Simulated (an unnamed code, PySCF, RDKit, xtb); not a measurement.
# Al2NH5O: a search for the lowest isomer, part 3 of 3

Only the formula Al2NH5O is given. Aim: find the structure of lowest free energy at 600 K, then its properties.

xtb, the unnamed code and PySCF; isolated molecules.

### 18 The anion at the same geometry (PBE0/def2-TZVPD)

Contents of input.yaml:

```yaml
crystal:
  periodic: [false, false, false]
  atoms:
    - symbol: Al
      position_ang: [1.335019, 0.495439, 0.020328]
    - symbol: Al
      position_ang: [0.439097, -2.730081, 0.615666]
    - symbol: "N"
      position_ang: [0.174799, 1.696580, -0.564710]
    - symbol: O
      position_ang: [0.830231, -1.108194, 0.302690]
    - symbol: H
      position_ang: [-0.808077, 1.537937, -0.763539]
    - symbol: H
      position_ang: [0.407430, 2.666907, -0.753268]
    - symbol: H
      position_ang: [-0.061145, -3.125987, 2.067954]
    - symbol: H
      position_ang: [2.832707, 0.926244, 0.275656]
    - symbol: H
      position_ang: [0.578231, -3.787104, -0.558879]
basis:
  gaussian: {orbitals: def2-TZVPD}
scf: {lower_state_search: off}
magnetization: {spin_polarized: true, initial_magnetization: 1}
hamiltonian: {xc: pbe0}
total_charge: -1
```

The run is started by

```
$ dft run input.yaml --threads 1 --pin off --max-ram 2610MiB --events-out events.jsonl --progress --plain --runs-dir runs
```

Output, shortened:

```text
Warning: RAYON_NUM_THREADS=1 ignored (pool sized by the plan → 1); use --threads N
Functional definition: PBE0
  name "PBE0"
[...]
1206 factors; their error is unknown
[...]
mean field -16807.25215313 eV, -617.6551242628 hartree, gradient 8.1e-6 eV, S^2 0.753767; 0 other end points of the search recorded, 0 dependent functions left out
reference -16807.25219967 eV, -617.6551259733 hartree; 24, 23 occupied and 184, 185 virtual orbitals, 1206 factors
Total energy: -16807.25219967 eV, -617.6551259733 hartree
Checks for a lower state left out: stability, starts, cluster_reference, orbital_swaps, neighbouring_geometries, increment
```

It took 14 s on 1 thread of Arm Neoverse V1, shared host; peak memory 0.52 GiB.

Parent less the species with the added electron: -0.41 eV. The extra electron isn't bound at this geometry, so the number measures the basis, not the molecule.

### 19 The triplet at the same geometry (PBE0/def2-TZVPD)

Contents of input.yaml:

```yaml
basis:
  gaussian:
    orbitals: def2-TZVPD
crystal:
  periodic: [false, false, false]
  atoms:
    - {symbol: Al, position_ang: [1.335019, 0.495439, 0.020328]}
    - {symbol: Al, position_ang: [0.439097, -2.730081, 0.615666]}
    - {symbol: "N", position_ang: [0.174799, 1.696580, -0.564710]}
    - {symbol: O, position_ang: [0.830231, -1.108194, 0.302690]}
    - {symbol: H, position_ang: [-0.808077, 1.537937, -0.763539]}
    - {symbol: H, position_ang: [0.407430, 2.666907, -0.753268]}
    - {symbol: H, position_ang: [-0.061145, -3.125987, 2.067954]}
    - {symbol: H, position_ang: [2.832707, 0.926244, 0.275656]}
    - {symbol: H, position_ang: [0.578231, -3.787104, -0.558879]}
magnetization:
  spin_polarized: true
  initial_magnetization: 2
hamiltonian:
  xc: pbe0
```

The run is started by

```
$ dft run input.yaml --threads 1 --pin off --max-ram 2610MiB --events-out events.jsonl --progress --plain --runs-dir runs
```

Output, shortened:

```text
Warning: RAYON_NUM_THREADS=1 ignored (pool sized by the plan → 1); use --threads N
[... 2 set-up lines as earlier in the session ...]
[...]
1206 factors; their error is unknown
[...]
mean field -16802.55261235 eV, -617.4824193246 hartree, gradient 6.2e-5 eV, S^2 2.008485; 5 other end points of the search recorded, 0 dependent functions left out
reference -16802.55266095 eV, -617.4824211108 hartree; 24, 22 occupied and 184, 186 virtual orbitals, 1206 factors
Total energy: -16802.55266095 eV, -617.4824211108 hartree
```

Wall time 32 s (1 thread of Arm Neoverse V1, shared host); peak memory 0.59 GiB.

It lies 5.11 eV above the singlet.

### 20 Stability of the closed-shell solution (PBE0/def2-SVP)

Contents of mol.xyz:

```xyz
9
Al2H5NO
Al     1.335019     0.495439     0.020328
Al     0.439097    -2.730081     0.615666
N      0.174799     1.696580    -0.564710
O      0.830231    -1.108194     0.302690
H     -0.808077     1.537937    -0.763539
H      0.407430     2.666907    -0.753268
H     -0.061145    -3.125987     2.067954
H      2.832707     0.926244     0.275656
H      0.578231    -3.787104    -0.558879
```

Contents of run.py:

```python
from pyscf import gto, dft

system = gto.M(
    atom='mol.xyz',
    max_memory=1860,
    verbose=3,
    basis='def2-svp',
)

mf = dft.RKS(system)
mf.xc = 'pbe0'
mf = mf.density_fit(auxbasis='def2-universal-jkfit')
mf.grids.level = 3
mf.max_cycle = 100
mf.kernel()
if not mf.converged:
    mf = mf.newton().run(mf.mo_coeff, mf.mo_occ)

etot = mf.e_tot
print('E(%s) = %.9f' % ('PBE0', etot))
mo_i, mo_e, stable_i, stable_e = mf.stability(internal=True, external=True, return_status=True)
print('stable: internal', stable_i, 'external', stable_e)
```

The run is started by

```
$ OMP_NUM_THREADS=1 python run.py
```

Output:

```text
converged SCF energy = -617.334477412508
E(PBE0) = -617.334477413
<class 'pyscf.df.df_jk.DFRKS'> wavefunction is stable in the internal stability analysis
<class 'pyscf.df.df_jk.DFRKS'> wavefunction is stable in the real -> complex stability analysis
<class 'pyscf.df.df_jk.DFRKS'> wavefunction is stable in the RHF/RKS -> UHF/UKS stability analysis
stable: internal True external True
```

### 21 Summary of results

The summary covers parts 1 to 3.

```
                                                     quantity                                                                    value
                                       lowest structure found                                         [NH2][AlH][O][AlH2], singlet, Cs
                                                next finalist              [NH]1[AlH][OH][AlH2]1 ‡, singlet, 14.0 kcal/mol higher in G
                    share at equilibrium, among the finalists                                                                  100.0 %
                                                       funnel  76 starts, 50 minima at GFN2-xTB, 8 screening runs, 3 relaxed, 3 ranked
harmonic wavenumbers, lowest and highest (r2SCAN-D4/def2-SVP)                                                         70 and 3679 cm⁻¹
                          rotational constants, same geometry                                            0.5998, 0.05877, 0.05489 cm⁻¹
                              dipole moment (PBE0/def2-TZVPD)                                                                   1.13 D
                                HOMO energy (PBE0/def2-TZVPD)                                                                 -7.45 eV
                                LUMO energy (PBE0/def2-TZVPD)                                                                 -0.96 eV
                              HOMO–LUMO gap (PBE0/def2-TZVPD)                                                                  6.49 eV
                   lowest excitation (TD-CAM-B3LYP/def2-SVPD)                                                      5.67 eV (f = 0.000)
          lowest triplet excitation, same level, Tamm-Dancoff                                                                  5.22 eV
                                   vertical ionisation energy                                                                  9.41 eV
                                   vertical electron affinity                       -0.41 eV (unbound: the value depends on the basis)
                                vertical triplet less singlet                                                                 +5.11 eV
```

What this shows: The search ends on `[NH2][AlH][O][AlH2]`. Among the finalists first place is clear (14.0 kcal/mol); structures outside the list aren't covered. r2SCAN-D4/def2-SVP, relaxed, HF/def2-SVP and MP2/def2-SVP already put its bonding pattern lowest among the structures in one piece. Lowest found is not proven lowest: the search is finite, and each finalist counts with one conformer. Patterns outside the rules of the enumeration were met only by chance. The lowest isomer need not be the one that is made and kept in a bottle, which depends on barriers.

‡ marks the bonded skeleton alone, with all bonds drawn single: no Lewis structure was assigned that passes a check against the bond lengths.
